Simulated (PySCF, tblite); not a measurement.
**C₆H₈BrO radical: geometry, infrared bands and EPR parameters**

Wanted: the infrared bands and EPR parameters of C₆H₈BrO radical (`BrC[C]1CC=COC1`), by calculation.

Programs: tblite 0.8.0 and PySCF 2.14.0, with density-fitted response routines of our own. Each step states its level of theory. These are calculated values for one molecule in the gas phase, unless marked as measured. Atoms are numbered from 0 throughout.

## (1) The starting structure

16 atoms, charge 0, multiplicity 2; geometry from: force field or distance geometry start.

Bonds of the start (Å): Br0–C1 1.94, C1–C2 1.47, C2–C3 1.51, C3–C4 1.50, C4–C5 1.34, C5–O6 1.37, O6–C7 1.44, C7–C2 1.49, C1–H8 1.09, C1–H9 1.10, C3–H10 1.09, C3–H11 1.09, C4–H12 1.09, C5–H13 1.07, C7–H14 1.10, C7–H15 1.10.

## (2) Geometry optimisation with GFN2-xTB

The job: settings as JSON, then the geometry in Å.

```
{"job": {"kind": "relax", "xc": "GFN2-xTB", "basis": "xTB"}, "charge": 0, "multiplicity": 2}
Br     2.990800     0.333300    -1.307900
C      2.041300     0.205300     0.378800
C      0.611500    -0.010600     0.133200
C     -0.304700     1.161000    -0.114000
C     -1.736800     0.741900     0.015900
C     -2.107600    -0.528800     0.197900
O     -1.246800    -1.590900     0.263200
C      0.086200    -1.354700    -0.221600
H      2.242500     1.124100     0.937000
H      2.486400    -0.634600     0.941700
H     -0.129900     1.573600    -1.102200
H     -0.105800     1.933600     0.635200
H     -2.496500     1.523400    -0.019700
H     -3.122600    -0.842600     0.353700
H      0.070000    -1.483400    -1.312200
H      0.714300    -2.141700     0.209600
```

Started as:

```sh
$ OMP_NUM_THREADS=1 python probes_run.py task.json out
```

One launch serves the whole session: the jobs run in the order shown.

**Question.** This job is followed by: GFN2-xTB harmonic vibrations, gas phase; UKS B3LYP, def2-TZVP-core on Br, pcH-1 on C H O, non-relativistic, mean-field spin-orbit, GIAO. Predict these results of the whole session: strongest single infrared mode (GFN2-xTB); zero-point energy (GFN2-xTB); g(iso) (B3LYP); ⟨S²⟩; largest a(iso); surface potential, least and greatest.

The runs gave:

| quantity | value |
| --- | --- |
| strongest single infrared mode (GFN2-xTB) | 1599 cm⁻¹, 299 km/mol |
| zero-point energy (GFN2-xTB) | 77.4 kcal/mol |
| g(iso) (B3LYP) | 2.20710 |
| ⟨S²⟩ | 0.752 (exact 0.75) |
| largest a(iso) | 79Br on Br0, 422.8 MHz |
| surface potential, least and greatest | -1.23 V and 1.30 V |

What this shows: Over 152 steps the energy fell by 0.527 eV; of the close pairs, Br0–C1 changed most, 1.940 to 5.469 Å. No mode is imaginary among the 42: a minimum at this level. The strongest single mode, at 1599 cm⁻¹, moves mainly C5 and C4. Unscaled tight-binding wavenumbers are off by several per cent, some by more. Its intensities can rank the bands wrongly. The structure rearranged or came apart on optimisation; the results belong to the end geometry, not to the formula as drawn. Br0 carries the largest spin population, 0.61 e. The isotropic g lies 204.8 ppt above the free-electron value. The hyperfine terms hold no scalar relativity, which the heavier nuclei need.

Wall times with 16 atoms in the input: PySCF, 3.7 min, on one thread of Arm Neoverse V2. Time covers all that its run computed. The hosts were shared with other jobs, which can slow a run.
